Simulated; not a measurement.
# ZrSi4Ru: what a guessed cell relaxes into, part 3 of 4

Where does this trial cell of ZrSi4Ru go when cell and atoms are let free?

DFT PBE, scalar-relativistic, plane waves, PAW. Earlier steps stand in the parts before.

## 6. Relaxation on the finer mesh

The end of the coarse run is made exact in the group found at a tolerance of 0.06 Å and reduced to its primitive cell.

The input, input.yaml:

```yaml
crystal:
  lattice:
    - [4.150380874, 0.0, 0.0]
    - [-2.075190437, 3.5943352722, 0.0]
    - [0.0, 0.0, 6.0033807617]
  atoms:
    - { symbol: Zr, position: [0.0, 0.0, 0.5] }
    - { symbol: Si, position: [0.3333333333, 0.6666666667, 0.7918806107] }
    - { symbol: Si, position: [0.3333333333, 0.6666666667, 0.2081193893] }
    - { symbol: Si, position: [0.6666666667, 0.3333333333, 0.2081193893] }
    - { symbol: Si, position: [0.6666666667, 0.3333333333, 0.7918806107] }
    - { symbol: Ru, position: [0.0, 0.0, 0.0] }
basis:
  ecutwfc: 420
kpoints:
  mp_grid: { grid: [12, 12, 6] }
hamiltonian:
  xc: pbe
scf:
  occupations: { method: gaussian, width: 0.1 }
output:
  forces: true
  stress: true
  eigenvalues: true
relax:
  adjacent_minimum: "off"
  f_tol: 0.01
  max_steps: 80
  cell: { stress_tol: 0.05 }
```

Command:

```sh
$ dft run input.yaml --threads 1 --pin off --max-ram 2560MiB --backend cpu --events-out ev --progress --plain --runs-dir out
```

Standard output:

```text
Warning: RAYON_NUM_THREADS=1 ignored (pool sized by the plan → 1); use --threads N
Engine: dft, aarch64-unknown-linux-gnu
Pseudopotentials: kind: paw
Pseudopotential: Zr, paw, valence charge 12, recommended cutoff 420 eV (normal), Zr.paw
Pseudopotential: Si, paw, valence charge 4, recommended cutoff 420 eV (normal), Si.paw
Pseudopotential: Ru, paw, valence charge 16, recommended cutoff 420 eV (normal), Ru.paw
Functional definition: PBE
  parameter kappa = 0.804
  parameter beta = 0.06672455060314922
  exchange = pbe_x(kappa = kappa, mu = beta*pi^2/3)
  correlation = pbe_c(beta = beta)
Crystal: 6 atoms, lattice volume = 89.558 Å³
Basis set: ecut = 420 eV, 1731 PW (Γ), exchange–correlation on 60×60×90 points (8 copies of the dense FFT grid, shifted against one another)
Bands: 28, of which v1, the nominal top of the filled ones, is band 22 counted from 1 (21 counted from 0)
Symmetry: 24 space group operations
Space group: P6/mmm (ITA 191), of the structure as read, at distance tolerance 4.5e-5 Å
k-points: 76 of 864
Non-local potential: Zr, projectors of the file, l = 0: 3, l = 1: 2, l = 2: 2, l = 3: 2
Non-local potential: Si, projectors of the file, l = 0: 2, l = 1: 2, l = 2: 2
Non-local potential: Ru, projectors of the file, l = 0: 3, l = 1: 2, l = 2: 2, l = 3: 1
PAW form: soft (Blöchl's): semilocal exchange-correlation on the pseudo side does not see the compensation charge
PAW one-centre angular grid: Zr, 590 points (default); XC on 64 Gauss nodes
PAW one-centre angular grid: Si, 110 points (default); XC on 64 Gauss nodes
PAW one-centre angular grid: Ru, 590 points (default); XC on 64 Gauss nodes
Initial density: superposition of atomic densities (neutral atoms: chi_scale 0, normalization atom), corrected by the library's trained network
Initial wavefunctions: pseudopotential atomic-orbital guess
Functional: x = pbe(κ = 0.804, μ = 0.2195149727645171), c = pbe(β = 0.06672455060314922)
SCF iter   1: F=—  HF=-12606.801050 eV  |F-HF|=—  |Δ(HF+E_count)|=         —  Δρ=1.31e-2  dr2=6.03e-1  ethr=1.77e-3  ⟨swp⟩=6.2  Hψ=9577  notcnv=0
preconditioner: auto → Kerker (q_TF=auto, 2.424 Å⁻¹)  [metal: Δε(μ)=0.014 eV  Ē_g=6.614 eV  σ=0.100 eV  W_gap=0.08  n_scr=22 (ndim 8)  ℏωp=20.8 eV  f_vac=0.000  D(μ)=2.51/eV (n_scr^D=22)]
SCF iter   2: F=—  HF=-12606.751900 eV  |F-HF|=—  |Δ(HF+E_count)|=   4.91e-2  Δρ=6.45e-3  dr2=1.77e-1  ethr=1.37e-3  ⟨swp⟩=1.0  Hψ=2737  notcnv=0  defer=1
SCF iter   3: F=—  HF=-12606.729980 eV  |F-HF|=—  |Δ(HF+E_count)|=   2.19e-2  Δρ=1.01e-3  dr2=2.28e-3  ethr=4.01e-4  ⟨swp⟩=2.1  Hψ=2877  notcnv=0  defer=1
SCF iter   4: F=—  HF=-12606.729766 eV  |F-HF|=—  |Δ(HF+E_count)|=   2.14e-4  Δρ=3.26e-4  dr2=1.38e-4  ethr=5.18e-6  ⟨swp⟩=2.1  Hψ=2934  notcnv=0  defer=1
SCF iter   5: F=—  HF=-12606.729735 eV  |F-HF|=—  |Δ(HF+E_count)|=   3.16e-5  Δρ=8.14e-5  dr2=1.44e-5  ethr=3.14e-7  ⟨swp⟩=2.2  Hψ=3226  notcnv=0  defer=1
SCF iter   6: F=—  HF=-12606.729653 eV  |F-HF|=—  |Δ(HF+E_count)|=   8.11e-5  Δρ=1.83e-5  dr2=4.79e-7  ethr=3.27e-8  ⟨swp⟩=2.2  Hψ=3033  notcnv=0  defer=75
SCF iter   7: F=-12606.729653 eV  HF=-12606.729653 eV  |F-HF|=1.25e-8  |Δ(HF+E_count)|=   2.30e-8  Δρ=3.83e-6  dr2=2.28e-8  ethr=2.27e-10  ⟨swp⟩=8.5  Hψ=9086  notcnv=0
SCF 1 converged in 7 iterations: F = -12606.729653 eV  dr2 = 2.28e-8
relax step   1: F+E_penalty+E_count = -12606.72965343 eV  Δ(F+E_penalty+E_count) = +0.000e0 eV  max|allowed force component| = 2.179e-2 eV/Å  Δτ_max = 0.0000 Å  P = +0.066 GPa  Ω = 89.558 Å³  (7 SCF iters, dr2 threshold 1.00e-7 eV, accepted)
Crystal: 6 atoms, lattice volume = 88.540 Å³
Basis set: ecut = 420 eV, 1669 PW (Γ), exchange–correlation on 60×60×90 points (8 copies of the dense FFT grid, shifted against one another)
Initial density: handed on by an earlier stage of this run
Initial wavefunctions: those handed on with the density
iter 1 solved again at ethr=1.10e-4 eV; its pass at ethr=3.10e-3 eV (dr2=4.84e-2 eV) is discarded
SCF iter   1: F=—  HF=-12606.733743 eV  |F-HF|=—  |Δ(HF+E_count)|=         —  Δρ=3.82e-3  dr2=4.55e-2  ethr=1.10e-4  ⟨swp⟩=1.2  Hψ=10766  notcnv=0
preconditioner: auto → Kerker (q_TF=auto, 2.428 Å⁻¹)  [metal: Δε(μ)=0.010 eV  Ē_g=6.521 eV  σ=0.100 eV  W_gap=0.05  n_scr=22 (ndim 8)  ℏωp=20.9 eV  f_vac=0.000  D(μ)=3.27/eV (n_scr^D=22)]
SCF iter   2: F=—  HF=-12606.730050 eV  |F-HF|=—  |Δ(HF+E_count)|=   3.69e-3  Δρ=1.83e-3  dr2=1.19e-2  ethr=1.03e-4  ⟨swp⟩=1.0  Hψ=2128  notcnv=0
SCF iter   3: F=—  HF=-12606.728513 eV  |F-HF|=—  |Δ(HF+E_count)|=   1.54e-3  Δρ=2.71e-4  dr2=1.81e-4  ethr=2.70e-5  ⟨swp⟩=1.6  Hψ=2253  notcnv=0
SCF iter   4: F=—  HF=-12606.728408 eV  |F-HF|=—  |Δ(HF+E_count)|=   1.05e-4  Δρ=6.86e-5  dr2=4.21e-6  ethr=4.12e-7  ⟨swp⟩=2.0  Hψ=3449  notcnv=0
iter 5 did not close the SCF: its close was put off for the readings that it lacked (scf_convergence_deferred on its scf_iter line)
SCF iter   5: F=-12606.728408 eV  HF=-12606.728408 eV  |F-HF|=1.48e-7  |Δ(HF+E_count)|=   1.75e-7  Δρ=1.50e-5  dr2=2.17e-7  ethr=9.56e-9  ⟨swp⟩=2.1  Hψ=3025  notcnv=0
SCF iter   6: F=-12606.728408 eV  HF=-12606.728408 eV  |F-HF|=4.99e-9  |Δ(HF+E_count)|=   1.80e-8  Δρ=2.75e-6  dr2=7.73e-9  ethr=4.93e-10  ⟨swp⟩=3.0  Hψ=7815  notcnv=0
SCF 2 converged in 6 iterations: F = -12606.728408 eV  dr2 = 7.73e-9
relax step   2: F+E_penalty+E_count = -12606.72840792 eV  Δ(F+E_penalty+E_count) = +1.246e-3 eV  max|allowed force component| = 8.964e-2 eV/Å  Δτ_max = 0.0182 Å  P = +1.281 GPa  Ω = 88.540 Å³  energy of the carried Pulay correction = +2.385e-4 eV  (6 SCF iters, dr2 threshold 6.00e-7 eV, rejected (line search))
Crystal: 6 atoms, lattice volume = 89.381 Å³
Basis set: ecut = 420 eV, 1681 PW (Γ), exchange–correlation on 60×60×90 points (8 copies of the dense FFT grid, shifted against one another)
iter 1 solved again at ethr=5.62e-5 eV; its pass at ethr=3.10e-3 eV (dr2=2.47e-2 eV) is discarded
SCF iter   1: F=—  HF=-12606.736818 eV  |F-HF|=—  |Δ(HF+E_count)|=         —  Δρ=2.79e-3  dr2=2.58e-2  ethr=5.62e-5  ⟨swp⟩=1.1  Hψ=9446  notcnv=0
preconditioner: auto → Kerker (q_TF=auto, 2.424 Å⁻¹)  [metal: Δε(μ)=0.020 eV  Ē_g=6.524 eV  σ=0.100 eV  W_gap=0.11  n_scr=22 (ndim 8)  ℏωp=20.8 eV  f_vac=0.000  D(μ)=2.87/eV (n_scr^D=22)]
SCF iter   2: F=—  HF=-12606.734982 eV  |F-HF|=—  |Δ(HF+E_count)|=   1.84e-3  Δρ=1.27e-3  dr2=6.68e-3  ethr=5.62e-5  ⟨swp⟩=1.0  Hψ=2128  notcnv=0
SCF iter   3: F=—  HF=-12606.734237 eV  |F-HF|=—  |Δ(HF+E_count)|=   7.45e-4  Δρ=1.76e-4  dr2=7.91e-5  ethr=1.52e-5  ⟨swp⟩=1.6  Hψ=2246  notcnv=0
SCF iter   4: F=—  HF=-12606.734155 eV  |F-HF|=—  |Δ(HF+E_count)|=   8.20e-5  Δρ=5.24e-5  dr2=2.46e-6  ethr=1.80e-7  ⟨swp⟩=2.0  Hψ=3791  notcnv=0
SCF iter   5: F=—  HF=-12606.734157 eV  |F-HF|=—  |Δ(HF+E_count)|=   2.81e-6  Δρ=1.34e-5  dr2=1.62e-7  ethr=5.59e-9  ⟨swp⟩=2.4  Hψ=3413  notcnv=0
SCF iter   6: F=—  HF=-12606.734157 eV  |F-HF|=—  |Δ(HF+E_count)|=   2.48e-8  Δρ=3.24e-6  dr2=1.58e-8  ethr=3.67e-10  ⟨swp⟩=2.2  Hψ=3178  notcnv=0
SCF iter   7: F=—  HF=-12606.734157 eV  |F-HF|=—  |Δ(HF+E_count)|=   1.52e-9  Δρ=6.81e-7  dr2=6.46e-10  ethr=3.59e-11  ⟨swp⟩=2.4  Hψ=3027  notcnv=0
SCF iter   8: F=-12606.734157 eV  HF=-12606.734157 eV  |F-HF|=9.09e-12  |Δ(HF+E_count)|=  1.20e-10  Δρ=1.43e-7  dr2=2.44e-11  ethr=1.00e-12  ⟨swp⟩=4.7  Hψ=7770  notcnv=0
the search or the solves at the SCF's close seem to have found levels that the self-consistency loop had missed (the run counts 1). By its estimate they hold under 1e-12 electrons; where the run keeps them, the occupations were computed again with them
SCF 3 converged in 8 iterations: F = -12606.734157 eV  dr2 = 2.44e-11
relax step   3: F+E_penalty+E_count = -12606.73415735 eV  Δ(F+E_penalty+E_count) = -4.504e-3 eV  max|allowed force component| = 1.717e-2 eV/Å  Δτ_max = 0.0069 Å  P = +0.120 GPa  Ω = 89.381 Å³  energy of the carried Pulay correction = +4.128e-5 eV  (8 SCF iters, accepted)
[... 12 lines left out ...]
relax step   4: F+E_penalty+E_count = -12606.73436329 eV  Δ(F+E_penalty+E_count) = -2.059e-4 eV  max|allowed force component| = 1.676e-3 eV/Å  Δτ_max = 0.0009 Å  P = +0.039 GPa  Ω = 89.434 Å³  energy of the carried Pulay correction = +2.884e-5 eV  (6 SCF iters, dr2 threshold 1.57e-7 eV, accepted)
[... 18 lines left out ...]
relax step   5: F+E_penalty+E_count = -12606.73435958 eV  Δ(F+E_penalty+E_count) = +3.712e-6 eV  max|allowed force component| = 1.682e-3 eV/Å  Δτ_max = 0.0000 Å  P = +0.039 GPa  Ω = 89.434 Å³  stress off target by 5.02e-2 GPa  SCF on the basis re-selected at this cell (its energy is not comparable with the rows above)  (8 SCF iters)
[... 13 lines left out ...]
relax step   6: F+E_penalty+E_count = -12606.73435780 eV  Δ(F+E_penalty+E_count) = +1.786e-6 eV  max|allowed force component| = 2.994e-4 eV/Å  Δτ_max = 0.0002 Å  P = -0.003 GPa  Ω = 89.460 Å³  energy of the carried Pulay correction = -6.314e-6 eV  (6 SCF iters, dr2 threshold 6.30e-9 eV, accepted)
iter 1 solved again at ethr=1.09e-6 eV; its pass at ethr=3.10e-3 eV (dr2=4.79e-4 eV) is discarded
SCF iter   1: F=—  HF=-12606.734374 eV  |F-HF|=—  |Δ(HF+E_count)|=         —  Δρ=2.12e-6  dr2=1.86e-9  ethr=1.09e-6  ⟨swp⟩=3.0  Hψ=14624  notcnv=0
eigensolver tolerance schedule: the retry pair's looser diagonalisation over-reported the residual by 257230.78 of it (diagonalisation noise at an unbounded share of the residual, at the tolerance the schedule requests for it); recorded, not acted on — ethr = c·dr2/N_el stays at c = 1.0e-1
SCF iter   2: F=—  HF=-12606.734361 eV  |F-HF|=—  |Δ(HF+E_count)|=   1.34e-5  Δρ=8.87e-7  dr2=3.20e-10  ethr=4.23e-12  ⟨swp⟩=3.7  Hψ=5946  notcnv=0
SCF iter   3: F=—  HF=-12606.734361 eV  |F-HF|=—  |Δ(HF+E_count)|=  6.55e-11  Δρ=6.20e-7  dr2=1.75e-10  ethr=1.00e-12  ⟨swp⟩=1.0  Hψ=2128  notcnv=0
SCF iter   4: F=—  HF=-12606.734361 eV  |F-HF|=—  |Δ(HF+E_count)|=  3.09e-11  Δρ=4.21e-7  dr2=8.93e-11  ethr=1.00e-12  ⟨swp⟩=1.0  Hψ=2128  notcnv=0
iter 5 did not close the SCF: its close was put off for the readings that it lacked (scf_convergence_deferred on its scf_iter line)
SCF iter   5: F=-12606.734361 eV  HF=-12606.734361 eV  |F-HF|=9.09e-12  |Δ(HF+E_count)|=  2.00e-11  Δρ=2.68e-7  dr2=3.53e-11  ethr=1.00e-12  ⟨swp⟩=1.0  Hψ=2128  notcnv=0
iter 6 did not close the SCF: its close was put off for the readings that it lacked (scf_convergence_deferred on its scf_iter line)
SCF iter   6: F=-12606.734361 eV  HF=-12606.734361 eV  |F-HF|=0.00e0  |Δ(HF+E_count)|=  1.82e-12  Δρ=1.64e-7  dr2=1.31e-11  ethr=1.00e-12  ⟨swp⟩=1.0  Hψ=2128  notcnv=0
iter 7 did not close the SCF: its close was put off for the readings that it lacked (scf_convergence_deferred on its scf_iter line)
SCF iter   7: F=-12606.734361 eV  HF=-12606.734361 eV  |F-HF|=0.00e0  |Δ(HF+E_count)|=  1.82e-12  Δρ=4.75e-8  dr2=1.12e-12  ethr=1.00e-12  ⟨swp⟩=1.0  Hψ=2128  notcnv=0
iter 8 did not close the SCF: its close was put off for the readings that it lacked (scf_convergence_deferred on its scf_iter line)
SCF iter   8: F=-12606.734361 eV  HF=-12606.734361 eV  |F-HF|=1.82e-12  |Δ(HF+E_count)|=    0.00e0  Δρ=1.17e-8  dr2=5.99e-14  ethr=1.00e-12  ⟨swp⟩=1.0  Hψ=2128  notcnv=0
SCF iter   9: F=-12606.734361 eV  HF=-12606.734361 eV  |F-HF|=3.64e-12  |Δ(HF+E_count)|=  1.82e-12  Δρ=1.47e-8  dr2=1.06e-13  ethr=1.00e-12  ⟨swp⟩=1.2  Hψ=4646  notcnv=0
SCF 7 converged in 9 iterations: F = -12606.734361 eV  dr2 = 1.06e-13
relax step   7: F+E_penalty+E_count = -12606.73436077 eV  Δ(F+E_penalty+E_count) = -2.972e-6 eV  max|allowed force component| = 2.975e-4 eV/Å  Δτ_max = 0.0000 Å  P = -0.003 GPa  Ω = 89.460 Å³  stress off target by 3.25e-3 GPa  SCF on the basis re-selected at this cell (its energy is not comparable with the rows above)  (9 SCF iters)
basis re-selected at this cell: Δ(F+E_penalty+E_count) = -2.972e-6 eV, ΔP = +0.000 GPa vs the last step (what re-selecting the basis moved, of the pressure what is left beyond the Pulay correction that the steps carried, after the strain that the cell walked since its last selection, with what the two solves' SCF thresholds leave and, on support functions, any second-order correction that the steps lacked; it is no measure of the basis error at this ecutwfc). This SCF's stress stands 3.25e-3 GPa from its target on what of the cell is left free (relax.cell.stress_tol is 5.00e-2 GPa) and its largest allowed force component is 2.98e-4 eV/Å (relax.f_tol is 1.00e-2 eV/Å): within both
SCF converged after 9 iterations
Free energy (F): -12606.734361 eV
Harris-Foulkes:  -12606.734361 eV  (|F-HF|=3.64e-12)
Internal energy: -12606.719621 eV  (E = F + TS)
E sigma→0 (E₀):  -12606.726991 eV
Entropy (-TS):   -0.014740 eV (-2.457 meV/atom)
Fermi energy:    14.544780 eV
--- Per-component energies (eV) ---
  E_band       = -166.647298
  E_kinetic    = 1022.123207
  E_local      = -2893.243332  (includes V_loc(G=0)·N_el)
  E_nonlocal   = 525.325989
  E_hartree    = 1058.710649
  E_xc         = -579.449375
  E_vxc        = -625.989458  (∫ρ·V_xc dr)
  E_paw        = -8465.885212  (= ΣΔE_a)
  E_vpaw       = -312.284897  (= ΣTr[D̂ρ^β])
  E_aug_tail   = -0.000109  (compensation charges beyond the density's cutoff)
  E_ewald      = -3274.301437
  E_smearing   = -0.014740  (= −TS)
  E_closure    = -0.000000  (closes the sum)
  Σ components = -12606.734361   (vs F -12606.734361, Δ=0.00e0)
--- Forces (eV/Å), atoms counted from 1 ---
  atom   1  Zr     0.00000000     0.00000000     0.00000000
  atom   2  Si    -0.00000000    -0.00000000     0.00029750
  atom   3  Si    -0.00000000    -0.00000000    -0.00029750
  atom   4  Si     0.00000000     0.00000000    -0.00029750
  atom   5  Si     0.00000000     0.00000000     0.00029750
  atom   6  Ru     0.00000000     0.00000000     0.00000000
  max |Σ_I F_I| component: 3.24e-17 eV/Å
--- Stress (GPa, compression-positive) ---
       -0.003248       0.000000       0.000000
        0.000000      -0.003248      -0.000000
        0.000000      -0.000000      -0.002716
  P = ⅓ Tr σ = -0.0031 GPa (-0.031 kbar)
--- Band table (eV; the first three rows and the last of 76) ---
  k-point 0: bands = ["-58.1624", "-35.2105", "-28.2867", "-28.2867", "-28.0781", "-13.2848", "-13.2246", "-13.2246", "0.8897", "4.4006", "7.1124", "8.5821", "8.5821", "10.5408", "10.5744", "10.5744", "11.1973", "12.5366", "12.5366", "12.8687", "12.8687", "14.0111", "14.0111", "15.2148", "15.2214", "15.2896", "15.2896", "16.8485"]
  k-point 1: bands = ["-58.1624", "-35.2106", "-28.2868", "-28.2868", "-28.0775", "-13.2880", "-13.2247", "-13.2247", "0.9728", "4.0219", "7.6635", "8.6321", "8.6321", "10.5943", "10.6720", "10.6720", "11.2875", "11.8261", "11.8261", "13.4722", "13.4722", "13.6976", "13.6976", "14.2308", "15.6378", "15.9335", "15.9335", "16.3822"]
  k-point 2: bands = ["-58.1624", "-35.2109", "-28.2868", "-28.2868", "-28.0764", "-13.2943", "-13.2248", "-13.2248", "1.1749", "3.4060", "8.7468", "8.7468", "8.7639", "10.7164", "10.9263", "10.9263", "11.2079", "11.2079", "11.3623", "12.7380", "12.7380", "13.5302", "14.2986", "14.6271", "14.6271", "16.6195", "16.7595", "16.7595"]
  k-point 75: bands = ["-58.1621", "-35.2076", "-28.2925", "-28.2925", "-28.0746", "-13.2813", "-13.2720", "-13.2720", "3.9649", "3.9649", "5.6886", "5.6886", "7.5887", "8.9203", "10.7477", "10.7477", "11.7015", "11.7015", "12.1720", "13.0615", "13.0615", "14.7752", "15.6169", "15.6169", "17.0491", "17.0491", "17.0562", "17.0562"]
--- Relaxed structure (5 steps of the walk, 4 accepted, 2 SCFs on fresh bases) ---
  F+E_penalty+E_count = -12606.73436077 eV   max|allowed force component| = 2.975e-4 eV/Å   (the final SCF, on the basis selected at the relaxed cell)
  cell:  # Å, volume = 89.4603 Å³
    - [4.16650252715424, 8.11414727268218e-34, 5.955337447840133e-34]
    - [-2.08325126357712, 3.6082970334476343, 3.7468906273985406e-35]
    - [8.183477946249006e-34, 5.599221752696689e-34, 5.950540727261865]
  atoms:
    - { symbol: Zr, position: [1.0782330601293064e-34, 9.488544292272945e-36, 0.5] }
    - { symbol: Si, position: [0.33333333333333326, 0.6666666666666665, 0.7909219562084557] }
    - { symbol: Si, position: [0.33333333333333326, 0.6666666666666665, 0.20907804379154418] }
    - { symbol: Si, position: [0.6666666666666666, 0.33333333333333326, 0.20907804379154418] }
    - { symbol: Si, position: [0.6666666666666666, 0.33333333333333326, 0.7909219562084557] }
    - { symbol: Ru, position: [9.347664673726053e-36, 1.5070040934786443e-35, -2.407981359219971e-20] }
```

It took 77 s on 1 thread of Arm Neoverse V2, shared host; peak memory 0.48 GiB.

The steps of the relaxation:

```csv
step,energy from step 1 (eV/cell),largest force component (eV/Å),pressure (GPa),volume (Å³)
1,0.0000,0.0218,0.07,89.56
2,0.0012,0.0896,1.28,88.54
3,-0.0045,0.0172,0.12,89.38
4,-0.0047,0.0017,0.04,89.43
5,-0.0047,0.0017,0.04,89.43
6,-0.0047,0.0003,0.00,89.46
7,-0.0047,0.0003,0.00,89.46
```

Step 1 is the start. Steps 5, 7 each repeat the geometry before them on a plane-wave basis chosen anew, so the energy can jump there without any move. Step 2 was tried and not accepted.

|  | before | after | change |
| --- | --- | --- | --- |
| a (Å) | 4.150 | 4.167 | +0.4 % |
| b (Å) | 4.150 | 4.167 | +0.4 % |
| c (Å) | 6.003 | 5.951 | -0.9 % |
| volume (Å³/atom) | 14.93 | 14.91 | -0.1 % |
| shortest distance (Å) | 2.396 | 2.406 | +0.4 % |
| space group (0.01 Å) | P6/mmm | P6/mmm | same |

The run keeps the 24 symmetry operations of the start, so it could not have lowered the symmetry.

(Continued in part 4 of 4.)
